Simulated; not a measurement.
# ThSi2 (MoSi2 type): the equilibrium volume, part 2 of 3

Aim: the volume at which the pressure of ThSi2 (MoSi2 type) vanishes. This structure was made by substitution into a known type, so it needn't be the compound's stable form.

DFT PBE, scalar-relativistic, plane waves, PAW.

## 4. Stepping to 21.770 Å³/atom, shape and atoms relaxed (PBE, 8×8×8 mesh)

Input file input.yaml:

```yaml
crystal:
  lattice:
    - [-1.7722858472, 1.7722858472, 5.1981621935]
    - [1.7722858472, -1.7722858472, 5.1981621935]
    - [1.7722858472, 1.7722858472, -5.1981621935]
  atoms:
    - { symbol: Th, position: [0.0, 0.0, 0.0] }
    - { symbol: Si, position: [0.2939147591, 0.2939147591, 0.0] }
    - { symbol: Si, position: [0.7060852409, 0.7060852409, 0.0] }
basis:
  ecutwfc: 420
  ecutrho_ratio: 4
kpoints:
  mp_grid: { grid: [8, 8, 8] }
hamiltonian:
  xc: pbe
scf:
  occupations: { method: gaussian, width: 0.05 }
output:
  forces: true
  stress: true
  eigenvalues: true
relax:
  f_tol: 0.04
  max_steps: 40
  cell: { stress_tol: 0.4, fix: [volume] }
```

Launch:

```
$ dft run input.yaml --threads 2 --pin off --max-ram 2662MiB --backend cpu --events-out ev --progress --plain --runs-dir out
```

What it wrote:

```text
Warning: RAYON_NUM_THREADS=2 ignored (pool sized by the plan → 2); use --threads N
basis.fft_grid_basis auto: the FFT boxes are laid along the combinations [[1, 0, 1], [0, 1, 1], [0, 0, 1]] of the cell's own vectors, 3.545, 3.545 and 5.771 Å long. The dense box has 24×24×40 points. Along the cell's own vectors, as sized, it would have 40×40×40, 2.78 times as many. Of the 16 symmetry operations that the crystal satisfies within crystal.symmetry.tolerance (time reversal apart; of a slab, those that keep its plane) the dense box along the cell's own vectors carries 16, and the one as laid loses 12 of those. basis.fft_grid_basis: typed keeps the cell's own vectors: state it where this run's energies or levels are differenced outside the engine with another run's, or held beside a run that keeps those vectors.
Engine: dft, x86_64-unknown-linux-gnu
Pseudopotentials: kind: paw
Pseudopotential: Th, paw, valence charge 12, recommended cutoff 420 eV (normal), Th.paw
Pseudopotential: Si, paw, valence charge 4, recommended cutoff 420 eV (normal), Si.paw
Functional definition: PBE
  parameter kappa = 0.804
  parameter beta = 0.06672455060314922
  exchange = pbe_x(kappa = kappa, mu = beta*pi^2/3)
  correlation = pbe_c(beta = beta)
Crystal: 3 atoms, lattice volume = 65.310 Å³
Basis set: ecut = 420 eV, 1289 PW (Γ), FFT grids on a1+a3, a2+a3, a3, exchange–correlation on 48×48×80 points (8 copies of the dense FFT grid, shifted against one another)
Bands: 14, of which v1, the nominal top of the filled ones, is band 10 counted from 1 (9 counted from 0)
Symmetry: 16 space group operations
Space group: I4/mmm (ITA 139), of the structure as read, at distance tolerance 4.0e-5 Å
k-points: 59 of 512
Non-local potential: Th, projectors of the file, l = 0: 3, l = 1: 2, l = 2: 2, l = 3: 3
Non-local potential: Si, projectors of the file, l = 0: 2, l = 1: 2, l = 2: 2
PAW form: soft (Blöchl's): semilocal exchange-correlation on the pseudo side does not see the compensation charge
PAW one-centre angular grid: Th, 590 points (default); XC on 64 Gauss nodes
PAW one-centre angular grid: Si, 110 points (default); XC on 64 Gauss nodes
Initial density: superposition of atomic densities (neutral atoms: chi_scale 0, normalization atom), corrected by the library's trained network
Initial wavefunctions: pseudopotential atomic-orbital guess
Functional: x = pbe(κ = 0.804, μ = 0.2195149727645171), c = pbe(β = 0.06672455060314922)
SCF iter   1: F=—  HF=-14506.078183 eV  |F-HF|=—  |Δ(HF+E_count)|=         —  Δρ=3.95e-3  dr2=1.80e-2  ethr=1.77e-3  ⟨swp⟩=5.5  Hψ=4481  notcnv=0
preconditioner: auto → Kerker (q_TF=auto, 2.240 Å⁻¹)  [metal: Δε(μ)=0.031 eV  Ē_g=9.621 eV  σ=0.050 eV  W_gap=0.32  n_scr=10 (ndim 8)  ℏωp=19.5 eV  f_vac=0.000  D(μ)=4.67/eV (n_scr^D=52)]
SCF iter   2: F=—  HF=-14506.077007 eV  |F-HF|=—  |Δ(HF+E_count)|=   1.18e-3  Δρ=2.02e-3  dr2=2.84e-3  ethr=8.99e-5  ⟨swp⟩=1.7  Hψ=1369  notcnv=0  defer=4
SCF iter   3: F=—  HF=-14506.077456 eV  |F-HF|=—  |Δ(HF+E_count)|=   4.49e-4  Δρ=4.86e-4  dr2=1.21e-4  ethr=1.42e-5  ⟨swp⟩=2.2  Hψ=1024  notcnv=0  defer=4
SCF iter   4: F=—  HF=-14506.077500 eV  |F-HF|=—  |Δ(HF+E_count)|=   4.44e-5  Δρ=6.53e-5  dr2=2.85e-6  ethr=6.07e-7  ⟨swp⟩=2.8  Hψ=1371  notcnv=0  defer=4
SCF iter   5: F=—  HF=-14506.077516 eV  |F-HF|=—  |Δ(HF+E_count)|=   1.62e-5  Δρ=1.33e-5  dr2=1.57e-7  ethr=1.42e-8  ⟨swp⟩=2.4  Hψ=1324  notcnv=0  defer=4
SCF iter   6: F=-14506.077516 eV  HF=-14506.077516 eV  |F-HF|=4.21e-9  |Δ(HF+E_count)|=   1.97e-8  Δρ=2.86e-6  dr2=9.00e-9  ethr=5.00e-10  ⟨swp⟩=6.0  Hψ=3832  notcnv=0
SCF 1 converged in 6 iterations: F = -14506.077516 eV  dr2 = 9.00e-9
relax step   1: F+E_penalty+E_count = -14506.07751640 eV  Δ(F+E_penalty+E_count) = +0.000e0 eV  max|allowed force component| = 1.205e-1 eV/Å  Δτ_max = 0.0000 Å  P = -4.990 GPa  Ω = 65.310 Å³  fix = [volume]  reactions: volume -4.990 GPa  (6 SCF iters, dr2 threshold 1.00e-7 eV, accepted)
[... 11 lines left out ...]
relax step   2: F+E_penalty+E_count = -14506.08067492 eV  Δ(F+E_penalty+E_count) = -3.159e-3 eV  max|allowed force component| = 8.934e-2 eV/Å  Δτ_max = 0.0191 Å  P = -5.621 GPa  Ω = 65.310 Å³  energy of the carried Pulay correction = +2.595e-18 eV  fix = [volume]  reactions: volume -5.621 GPa  (5 SCF iters, dr2 threshold 3.00e-7 eV, accepted)
[... 8 lines left out ...]
relax step   3: F+E_penalty+E_count = -14506.08371021 eV  Δ(F+E_penalty+E_count) = -3.035e-3 eV  max|allowed force component| = 1.262e-2 eV/Å  Δτ_max = 0.0082 Å  P = -5.366 GPa  Ω = 65.310 Å³  energy of the carried Pulay correction = -1.297e-18 eV  fix = [volume]  reactions: volume -5.366 GPa  (5 SCF iters, dr2 threshold 3.00e-7 eV, accepted)
[... 7 lines left out ...]
relax step   4: F+E_penalty+E_count = -14506.08372408 eV  Δ(F+E_penalty+E_count) = -1.387e-5 eV  max|allowed force component| = 1.262e-2 eV/Å  Δτ_max = 0.0000 Å  P = -5.366 GPa  Ω = 65.310 Å³  fix = [volume]  reactions: volume -5.366 GPa  stress off target by 1.13e-1 GPa on what of the cell is left free  SCF on the basis re-selected at this cell (its energy is not comparable with the rows above)  (3 SCF iters)
basis re-selected at this cell: Δ(F+E_penalty+E_count) = -1.387e-5 eV, ΔP = +0.001 GPa vs the last step (what re-selecting the basis moved, of the pressure what is left beyond the Pulay correction that the steps carried, after the strain that the cell walked since its last selection, with what the two solves' SCF thresholds leave and, on support functions, any second-order correction that the steps lacked; it is no measure of the basis error at this ecutwfc). This SCF's stress stands 1.13e-1 GPa from its target on what of the cell is left free (relax.cell.stress_tol is 4.00e-1 GPa) and its largest allowed force component is 1.26e-2 eV/Å (relax.f_tol is 4.00e-2 eV/Å): within both
SCF converged after 3 iterations
Free energy (F): -14506.083724 eV
Harris-Foulkes:  -14506.083724 eV  (|F-HF|=7.28e-12)
Internal energy: -14506.078821 eV  (E = F + TS)
E sigma→0 (E₀):  -14506.081273 eV
Entropy (-TS):   -0.004903 eV (-1.634 meV/atom)
Fermi energy:    11.984507 eV
--- Per-component energies (eV) ---
  E_band       = 10.990059
  E_kinetic    = 303.149205
  E_local      = -393.005009  (includes V_loc(G=0)·N_el)
  E_nonlocal   = 207.973827
  E_hartree    = 106.865044
  E_xc         = -498.940719
  E_vxc        = -270.801787  (∫ρ·V_xc dr)
  E_paw        = -13072.893489  (= ΣΔE_a)
  E_vpaw       = -50.056355  (= ΣTr[D̂ρ^β])
  E_aug_tail   = 0.000012  (compensation charges beyond the density's cutoff)
  E_ewald      = -1159.227693
  E_smearing   = -0.004903  (= −TS)
  E_closure    = 0.000000  (closes the sum)
  Σ components = -14506.083724   (vs F -14506.083724, Δ=0.00e0)
--- Forces (eV/Å), atoms counted from 1 ---
  atom   1  Th    -0.00000000     0.00000000    -0.00000000
  atom   2  Si     0.00000000    -0.00000000     0.01262043
  atom   3  Si     0.00000000    -0.00000000    -0.01262043
  max |Σ_I F_I| component: 2.78e-17 eV/Å
--- Stress (GPa, compression-positive) ---
       -5.422207       0.000000       0.000000
        0.000000      -5.422207       0.000000
        0.000000       0.000000      -5.252340
  P = ⅓ Tr σ = -5.3656 GPa (-53.656 kbar)
--- Band table (eV; the first three rows and the last of 59) ---
  k-point 0: bands = ["-27.4688", "-5.6208", "-4.7400", "-4.7400", "0.8631", "8.1363", "8.4879", "10.7161", "10.7161", "11.0419", "12.6865", "12.9834", "14.0689", "14.0689"]
  k-point 1: bands = ["-27.4433", "-5.5586", "-4.9904", "-4.9405", "1.2847", "7.4601", "9.1908", "9.5539", "10.7066", "11.6089", "13.2274", "13.4437", "13.7651", "14.1996"]
  k-point 2: bands = ["-27.3817", "-5.4744", "-5.4138", "-5.3884", "2.4187", "6.5913", "8.0892", "9.7583", "10.4216", "12.2989", "12.9081", "13.5580", "13.8429", "13.8921"]
  k-point 58: bands = ["-27.4683", "-5.7860", "-4.7442", "-4.7442", "1.9830", "5.6865", "10.5324", "10.7846", "11.2103", "11.2103", "11.9804", "13.5371", "13.5484", "14.1576"]
--- Relaxed structure (3 steps of the walk, 3 accepted, 1 SCFs on fresh bases) ---
  F+E_penalty+E_count = -14506.08372408 eV   max|allowed force component| = 1.262e-2 eV/Å   (the final SCF, on the basis selected at the relaxed cell)
  cell:  # Å, volume = 65.3097 Å³
    - [-1.764445184827596, 1.764445184827596, 5.244462969578431]
    - [1.764445184827596, -1.764445184827596, 5.244462969578431]
    - [1.764445184827596, 1.764445184827596, -5.244462969578431]
  atoms:
    - { symbol: Th, position: [4.7152617345154143e-35, 2.9607059475423483e-35, 3.565710147719458e-35] }
    - { symbol: Si, position: [0.294966767689464, 0.294966767689464, -2.7835913161495973e-35] }
    - { symbol: Si, position: [0.7050332323105362, 0.7050332323105362, 4.3315766731938725e-34] }
```

It took 32 s on 2 threads of an x86-64 CPU, shared host; peak memory 0.41 GiB.

The steps of the relaxation:

```csv
step,energy from step 1 (meV/atom),largest force component (eV/Å),pressure (GPa),volume (Å³/atom)
1,0.0,0.121,-4.99,21.770
2,-1.1,0.089,-5.62,21.770
3,-2.1,0.013,-5.37,21.770
4,-2.1,0.013,-5.37,21.770
```

Step 1 is the start. Step 4 repeats the geometry before it on a plane-wave basis chosen anew for the final cell, which leaves the energy as it was. The run keeps the 16 symmetry operations that it found, so it can't reach a distortion that breaks them.

Read off: volume 21.770 Å³/atom, pressure -5.37 GPa, metallic.

## 5. Volume 20.681 Å³/atom, shape and atoms relaxed (PBE, 8×8×8 mesh)

Input file input.yaml:

```yaml
crystal:
  lattice:
    - [-1.7345335557, 1.7345335557, 5.1555565913]
    - [1.7345335557, -1.7345335557, 5.1555565913]
    - [1.7345335557, 1.7345335557, -5.1555565913]
  atoms:
    - { symbol: Th, position: [0.0, 0.0, 0.0] }
    - { symbol: Si, position: [0.2949667677, 0.2949667677, 0.0] }
    - { symbol: Si, position: [0.7050332323, 0.7050332323, 0.0] }
basis:
  ecutwfc: 420
  ecutrho_ratio: 4
kpoints:
  mp_grid: { grid: [8, 8, 8] }
hamiltonian:
  xc: pbe
scf:
  occupations: { method: gaussian, width: 0.05 }
output:
  forces: true
  stress: true
  eigenvalues: true
relax:
  f_tol: 0.04
  max_steps: 40
  cell: { stress_tol: 0.4, fix: [volume] }
```

Launch:

```
$ dft run input.yaml --threads 2 --pin off --max-ram 2662MiB --backend cpu --events-out ev --progress --plain --runs-dir out
```

What it wrote:

```text
Warning: RAYON_NUM_THREADS=2 ignored (pool sized by the plan → 2); use --threads N
basis.fft_grid_basis auto: the FFT boxes are laid along the combinations [[1, 0, 1], [0, 1, 1], [0, 0, 1]] of the cell's own vectors, 3.469, 3.469 and 5.709 Å long. The dense box has 24×24×40 points. Along the cell's own vectors, as sized, it would have 40×40×40, 2.78 times as many. Of the 16 symmetry operations that the crystal satisfies within crystal.symmetry.tolerance (time reversal apart; of a slab, those that keep its plane) the dense box along the cell's own vectors carries 16, and the one as laid loses 12 of those. basis.fft_grid_basis: typed keeps the cell's own vectors: state it where this run's energies or levels are differenced outside the engine with another run's, or held beside a run that keeps those vectors.
Engine: dft, x86_64-unknown-linux-gnu
Pseudopotentials: kind: paw
Pseudopotential: Th, paw, valence charge 12, recommended cutoff 420 eV (normal), Th.paw
Pseudopotential: Si, paw, valence charge 4, recommended cutoff 420 eV (normal), Si.paw
Functional definition: PBE
  parameter kappa = 0.804
  parameter beta = 0.06672455060314922
  exchange = pbe_x(kappa = kappa, mu = beta*pi^2/3)
  correlation = pbe_c(beta = beta)
Crystal: 3 atoms, lattice volume = 62.044 Å³
Basis set: ecut = 420 eV, 1201 PW (Γ), FFT grids on a1+a3, a2+a3, a3, exchange–correlation on 48×48×80 points (8 copies of the dense FFT grid, shifted against one another)
Bands: 14, of which v1, the nominal top of the filled ones, is band 10 counted from 1 (9 counted from 0)
Symmetry: 16 space group operations
Space group: I4/mmm (ITA 139), of the structure as read, at distance tolerance 4.0e-5 Å
k-points: 59 of 512
Non-local potential: Th, projectors of the file, l = 0: 3, l = 1: 2, l = 2: 2, l = 3: 3
Non-local potential: Si, projectors of the file, l = 0: 2, l = 1: 2, l = 2: 2
PAW form: soft (Blöchl's): semilocal exchange-correlation on the pseudo side does not see the compensation charge
PAW one-centre angular grid: Th, 590 points (default); XC on 64 Gauss nodes
PAW one-centre angular grid: Si, 110 points (default); XC on 64 Gauss nodes
Initial density: superposition of atomic densities (neutral atoms: chi_scale 0, normalization atom), corrected by the library's trained network
Initial wavefunctions: pseudopotential atomic-orbital guess
Functional: x = pbe(κ = 0.804, μ = 0.2195149727645171), c = pbe(β = 0.06672455060314922)
SCF iter   1: F=—  HF=-14506.149696 eV  |F-HF|=—  |Δ(HF+E_count)|=         —  Δρ=3.42e-3  dr2=9.44e-3  ethr=1.77e-3  ⟨swp⟩=5.6  Hψ=4526  notcnv=0
preconditioner: auto → Kerker (q_TF=auto, 2.259 Å⁻¹)  [metal: Δε(μ)=0.013 eV  Ē_g=9.757 eV  σ=0.050 eV  W_gap=0.14  n_scr=10 (ndim 8)  ℏωp=20.0 eV  f_vac=0.000  D(μ)=3.46/eV (n_scr^D=32)]
SCF iter   2: F=—  HF=-14506.149420 eV  |F-HF|=—  |Δ(HF+E_count)|=   2.76e-4  Δρ=1.86e-3  dr2=1.88e-3  ethr=4.72e-5  ⟨swp⟩=1.9  Hψ=1430  notcnv=0  defer=6
SCF iter   3: F=—  HF=-14506.149961 eV  |F-HF|=—  |Δ(HF+E_count)|=   5.42e-4  Δρ=3.53e-4  dr2=6.11e-5  ethr=9.41e-6  ⟨swp⟩=2.2  Hψ=1034  notcnv=0  defer=6
SCF iter   4: F=—  HF=-14506.149994 eV  |F-HF|=—  |Δ(HF+E_count)|=   3.21e-5  Δρ=4.59e-5  dr2=1.15e-6  ethr=3.05e-7  ⟨swp⟩=2.8  Hψ=1426  notcnv=0  defer=6
iter 5 did not close the SCF: its close was put off for the readings that it lacked (scf_convergence_deferred on its scf_iter line)
SCF iter   5: F=-14506.149994 eV  HF=-14506.149994 eV  |F-HF|=1.64e-8  |Δ(HF+E_count)|=   2.94e-7  Δρ=9.43e-6  dr2=7.33e-8  ethr=5.75e-9  ⟨swp⟩=2.2  Hψ=1324  notcnv=0  defer=6
SCF iter   6: F=-14506.149994 eV  HF=-14506.149994 eV  |F-HF|=1.02e-9  |Δ(HF+E_count)|=   6.00e-9  Δρ=1.76e-6  dr2=2.79e-9  ethr=3.66e-10  ⟨swp⟩=4.1  Hψ=3984  notcnv=0
SCF 1 converged in 6 iterations: F = -14506.149994 eV  dr2 = 2.79e-9
relax step   1: F+E_penalty+E_count = -14506.14999379 eV  Δ(F+E_penalty+E_count) = +0.000e0 eV  max|allowed force component| = 8.720e-2 eV/Å  Δτ_max = 0.0000 Å  P = -0.934 GPa  Ω = 62.044 Å³  fix = [volume]  reactions: volume -0.934 GPa  (6 SCF iters, dr2 threshold 1.00e-7 eV, accepted)
[... 11 lines left out ...]
relax step   2: F+E_penalty+E_count = -14506.14898374 eV  Δ(F+E_penalty+E_count) = +1.010e-3 eV  max|allowed force component| = 9.741e-2 eV/Å  Δτ_max = 0.0125 Å  P = -1.509 GPa  Ω = 62.044 Å³  energy of the carried Pulay correction = -4.175e-18 eV  fix = [volume]  (5 SCF iters, dr2 threshold 3.00e-7 eV, rejected (line search))
[... 9 lines left out ...]
relax step   3: F+E_penalty+E_count = -14506.15295366 eV  Δ(F+E_penalty+E_count) = -2.960e-3 eV  max|allowed force component| = 2.221e-3 eV/Å  Δτ_max = 0.0059 Å  P = -1.218 GPa  Ω = 62.044 Å³  energy of the carried Pulay correction = -1.392e-18 eV  fix = [volume]  reactions: volume -1.218 GPa  (6 SCF iters, accepted)
[... 8 lines left out ...]
relax step   4: F+E_penalty+E_count = -14506.15295947 eV  Δ(F+E_penalty+E_count) = -5.809e-6 eV  max|allowed force component| = 2.220e-3 eV/Å  Δτ_max = 0.0000 Å  P = -1.217 GPa  Ω = 62.044 Å³  fix = [volume]  reactions: volume -1.217 GPa  stress off target by 7.56e-4 GPa on what of the cell is left free  SCF on the basis re-selected at this cell (its energy is not comparable with the rows above)  (3 SCF iters)
basis re-selected at this cell: Δ(F+E_penalty+E_count) = -5.809e-6 eV, ΔP = +0.000 GPa vs the last step (what re-selecting the basis moved, of the pressure what is left beyond the Pulay correction that the steps carried, after the strain that the cell walked since its last selection, with what the two solves' SCF thresholds leave and, on support functions, any second-order correction that the steps lacked; it is no measure of the basis error at this ecutwfc). This SCF's stress stands 7.56e-4 GPa from its target on what of the cell is left free (relax.cell.stress_tol is 4.00e-1 GPa) and its largest allowed force component is 2.22e-3 eV/Å (relax.f_tol is 4.00e-2 eV/Å): within both
SCF converged after 3 iterations
Free energy (F): -14506.152959 eV
Harris-Foulkes:  -14506.152959 eV  (|F-HF|=6.24e-10)
Internal energy: -14506.148600 eV  (E = F + TS)
E sigma→0 (E₀):  -14506.150780 eV
Entropy (-TS):   -0.004359 eV (-1.453 meV/atom)
Fermi energy:    12.718342 eV
--- Per-component energies (eV) ---
  E_band       = 25.732755
  E_kinetic    = 306.563988
  E_local      = -371.212084  (includes V_loc(G=0)·N_el)
  E_nonlocal   = 208.699646
  E_hartree    = 102.365798
  E_xc         = -500.346243
  E_vxc        = -272.703634  (∫ρ·V_xc dr)
  E_paw        = -13073.238279  (= ΣΔE_a)
  E_vpaw       = -50.346727  (= ΣTr[D̂ρ^β])
  E_aug_tail   = 0.000013  (compensation charges beyond the density's cutoff)
  E_ewald      = -1178.981437
  E_smearing   = -0.004359  (= −TS)
  E_closure    = 0.000000  (closes the sum)
  Σ components = -14506.152959   (vs F -14506.152959, Δ=0.00e0)
--- Forces (eV/Å), atoms counted from 1 ---
  atom   1  Th    -0.00000000     0.00000000     0.00000000
  atom   2  Si     0.00000000    -0.00000000    -0.00222031
  atom   3  Si    -0.00000000     0.00000000     0.00222031
  max |Σ_I F_I| component: 6.94e-18 eV/Å
--- Stress (GPa, compression-positive) ---
       -1.217435       0.000000       0.000000
        0.000000      -1.217435      -0.000000
        0.000000       0.000000      -1.216300
  P = ⅓ Tr σ = -1.2171 GPa (-12.171 kbar)
--- Band table (eV; the first three rows and the last of 59) ---
  k-point 0: bands = ["-26.5850", "-4.8312", "-3.7842", "-3.7842", "1.3018", "8.9393", "9.0964", "11.4754", "11.4754", "11.6852", "13.5850", "13.6843", "14.9419", "14.9419"]
  k-point 1: bands = ["-26.5524", "-4.7547", "-4.0903", "-4.0250", "1.7519", "8.2085", "9.8680", "10.2048", "11.4935", "12.3192", "14.0467", "14.3305", "14.5815", "15.0832"]
  k-point 2: bands = ["-26.4735", "-4.6647", "-4.5759", "-4.5557", "2.9431", "7.3041", "8.6556", "10.4291", "11.1684", "13.1721", "13.7504", "14.3989", "14.6908", "14.7002"]
  k-point 58: bands = ["-26.5843", "-5.0405", "-3.7893", "-3.7893", "2.5662", "6.2768", "11.2343", "11.4132", "12.0023", "12.0023", "12.6890", "14.3137", "14.7224", "15.0294"]
--- Relaxed structure (3 steps of the walk, 2 accepted, 1 SCFs on fresh bases) ---
  F+E_penalty+E_count = -14506.15295947 eV   max|allowed force component| = 2.220e-3 eV/Å   (the final SCF, on the basis selected at the relaxed cell)
  cell:  # Å, volume = 62.0442 Å³
    - [-1.7290193793453912, 1.7290193793453912, 5.1884931573241095]
    - [1.7290193793453912, -1.7290193793453912, 5.1884931573241095]
    - [1.7290193793453912, 1.7290193793453912, -5.1884931573241095]
  atoms:
    - { symbol: Th, position: [-2.803970572424312e-20, -2.8039705724243105e-20, 1.583108493056906e-35] }
    - { symbol: Si, position: [0.29553654891829145, 0.29553654891829145, -1.1787713070311697e-35] }
    - { symbol: Si, position: [0.7044634510817086, 0.7044634510817086, -1.310965364710669e-35] }
```

Wall time 28 s (2 threads of an x86-64 CPU, shared host); peak memory 0.41 GiB.

Step by step:

```
step  energy from step 1 (meV/atom)  largest force component (eV/Å)  pressure (GPa)  volume (Å³/atom)
   1                            0.0                           0.087           -0.93            20.681
   2                            0.3                           0.097           -1.51            20.681
   3                           -1.0                           0.002           -1.22            20.681
   4                           -1.0                           0.002           -1.22            20.681
```

Step 1 is the start. Step 2 was tried and not accepted. Step 4 repeats the geometry before it on a plane-wave basis chosen anew for the final cell, which leaves the energy as it was. The run keeps the 16 symmetry operations that it found, so it can't reach a distortion that breaks them.

In short: volume 20.681 Å³/atom, pressure -1.22 GPa, no gap.

[end of part 2 of 3]
